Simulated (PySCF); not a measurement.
# AuBrH2O (SMILES [OH2+][Au-][Br]) at 6 levels

Wanted: a comparison of 6 runs (HF/def2-SVP, M06-2X/def2-SVP, PBE/def2-SVP, TPSS/def2-SVPD, BP86/def2-TZVP, TPSSh/def2-TZVP) of AuBrH2O. The job is set up through a Python script.

Program for the calculation: PySCF 2.14.0.

## (1) The system as given

AuBrH2O has 5 atoms, charge 0, and is taken as a singlet. SMILES: `[OH2+][Au-][Br]`. Geometry: relaxed at PBE0-D4/def2-TZVP.

Bond lengths: O1–Au2 2.165 Å, Au2–Br3 2.341 Å, O1–H4 0.963 Å, O1–H5 0.963 Å. Angles: O1–Au2–Br3 179.8°, Au2–O1–H4 111.7°, Au2–O1–H5 111.7°, H4–O1–H5 107.0°.

## (2) Energy and gradient at HF/def2-SVP (core potential) (run 1)

Contents of input.py:

```python
from pyscf import gto, scf

system = gto.M(
    atom='''
O     -0.767500     0.823600    -0.430300
Au     0.756400    -0.410400     0.488500
Br     2.407300    -1.738200     1.485100
H     -1.652000     0.563200    -0.152200
H     -0.744200     0.761900    -1.391100
''',
    ecp={'Au': 'def2-svp'},
    verbose=4,
    max_memory=1860,
    spin=0,
    charge=0,
    basis='def2-svp',
)

mf = scf.RHF(system)
mf.conv_tol = 1e-10
mf.kernel()
if not mf.converged:
    mf = mf.newton().run(mf.mo_coeff, mf.mo_occ)

e_tot = mf.e_tot
print('E(%s) = %.9f' % ('HF', e_tot))
grad = mf.nuc_grad_method().kernel()
mf.analyze()
```

Started as:

```
$ OMP_NUM_THREADS=1 python input.py
```

Output:

```text
PySCF version 2.14.0

[... 90 lines left out ...]
MO #4   energy= -58.4421110607355  occ= 2
[... 11 lines left out ...]
MO #16  energy= -3.11022312555479  occ= 2
[... 11 lines left out ...]
MO #28  energy= -0.472577768561005 occ= 2
[... 11 lines left out ...]
MO #40  energy= 0.594583718160687  occ= 0
[... 11 lines left out ...]
MO #52  energy= 0.884318265398345  occ= 0
[... 11 lines left out ...]
MO #64  energy= 1.68524603413533   occ= 0
[... 11 lines left out ...]
MO #76  energy= 2.66653332276322   occ= 0
[... 11 lines left out ...]
MO #88  energy= 202.826294030215   occ= 0
[... 96 lines left out ...]
Dipole moment(X, Y, Z, Debye): -6.59607,  3.49613, -4.27238
```

Wall time 13 s (1 thread of Intel Xeon at 2.70GHz, shared host); peak memory 0.18 GiB.

## (3) Energy and gradient at M06-2X/def2-SVP (core potential) (run 2)

Contents of job.py:

```python
from pyscf import gto, dft

molecule = gto.M(
    atom='''
O     -0.767500     0.823600    -0.430300
Au     0.756400    -0.410400     0.488500
Br     2.407300    -1.738200     1.485100
H     -1.652000     0.563200    -0.152200
H     -0.744200     0.761900    -1.391100
''',
    charge=0,
    ecp={'Au': 'def2-svp'},
    basis='def2-svp',
    verbose=4,
    max_memory=1860,
)

myscf = dft.RKS(molecule)
myscf.xc = 'm06-2x'
myscf.conv_tol = 1e-10
myscf.grids.level = 5
myscf.kernel()
if not myscf.converged:
    myscf = myscf.newton().run(myscf.mo_coeff, myscf.mo_occ)

etot = myscf.e_tot
print('Final energy', etot)
grad = myscf.nuc_grad_method().kernel()
dip = myscf.dip_moment()
pop, q = myscf.mulliken_pop()
```

Started as:

```
$ OMP_NUM_THREADS=1 python job.py
```

Output:

```text
PySCF version 2.14.0

[... 80 lines left out ...]
converged SCF energy = -2785.89324121103
Final energy -2785.8932412110257
[... 12 lines left out ...]
Dipole moment(X, Y, Z, Debye): -6.05703,  3.14397, -3.93393
[... 94 lines left out ...]
charge of    4H =      0.23744
```

It took 37 s on 1 thread of Intel Xeon at 2.70GHz, shared host; peak memory 0.86 GiB.

Runs 3 to 5 aren't shown in full; the table further down has their settings and results.

## (4) Energy and gradient at TPSSh/def2-TZVP (core potential) (run 6)

Contents of start.xyz:

```xyz
5
AuBrH2O
O     -0.767500     0.823600    -0.430300
Au     0.756400    -0.410400     0.488500
Br     2.407300    -1.738200     1.485100
H     -1.652000     0.563200    -0.152200
H     -0.744200     0.761900    -1.391100
```

Contents of run.py:

```python
from pyscf import gto, dft

molecule = gto.Mole()
molecule.atom = 'start.xyz'
molecule.verbose = 3
molecule.basis = 'def2-tzvp'
molecule.ecp = {'Au': 'def2-svp'}
molecule.charge = 0
molecule.max_memory = 1860
molecule.build()

ks = dft.RKS(molecule, xc='tpssh')
ks.grids.level = 5
ks.conv_tol = 1e-10
ks.kernel()
if not ks.converged:
    ks = ks.newton().run(ks.mo_coeff, ks.mo_occ)

e_tot = ks.e_tot
print('Final energy', e_tot)
grad = ks.nuc_grad_method().kernel()
dip = ks.dip_moment()
pop, q = ks.mulliken_pop()
```

Started as:

```
$ OMP_NUM_THREADS=1 python run.py
```

Output:

```text
converged SCF energy = -2786.28171721291
Final energy -2786.2817172129116
[... 8 lines left out ...]
Dipole moment(X, Y, Z, Debye): -5.83871,  3.01348, -3.79493
[... 137 lines left out ...]
charge of    4H =      0.38206
```

Run time: 76 s. Hardware: 1 thread of Intel Xeon at 2.70GHz, shared host; peak memory 1.4 GiB.

## (5) The series

```tsv
run	level	integration grid	energy (Eh)	dipole moment (D)	HOMO energy (eV)	LUMO energy (eV)	wall time
1	HF/def2-SVP (core potential)	–	-2782.911356	8.60	-9.39	1.69	13 s
2	M06-2X/def2-SVP (core potential)	5	-2785.893241	7.88	-7.87	-0.61	37 s
3	PBE/def2-SVP (core potential)	5	-2785.568999	7.12	-5.48	-2.30	28 s
4	TPSS/def2-SVPD (core potential)	5	-2785.897710	7.34	-5.77	-2.48	57 s
5	BP86/def2-TZVP (core potential)	5	-2786.833244	7.30	-5.78	-2.63	63 s
6	TPSSh/def2-TZVP (core potential)	5	-2786.281717	7.59	-6.17	-2.06	76 s
```

## (6) Summary of results

| quantity | value |
| --- | --- |
| run 6: total energy | -2786.28172 Eh |
| run 6: dipole moment | 7.59 D |
| run 6: HOMO energy | -6.17 eV |
| run 6: LUMO energy | -2.06 eV |
| run 6: HOMO–LUMO gap | 4.11 eV |
| run 6: largest force on an atom | 0.269 eV/Å |

**Reading.** The dipole moment runs from 7.12 D (PBE/def2-SVP) to 8.60 D (HF/def2-SVP). The HOMO–LUMO gap runs from 3.15 eV (BP86/def2-TZVP) to 11.07 eV (HF/def2-SVP). Basis or surroundings differ between these two runs. Totals of different functionals can't be ranked against each other. All runs together took 4.6 min, the longest 76 s.
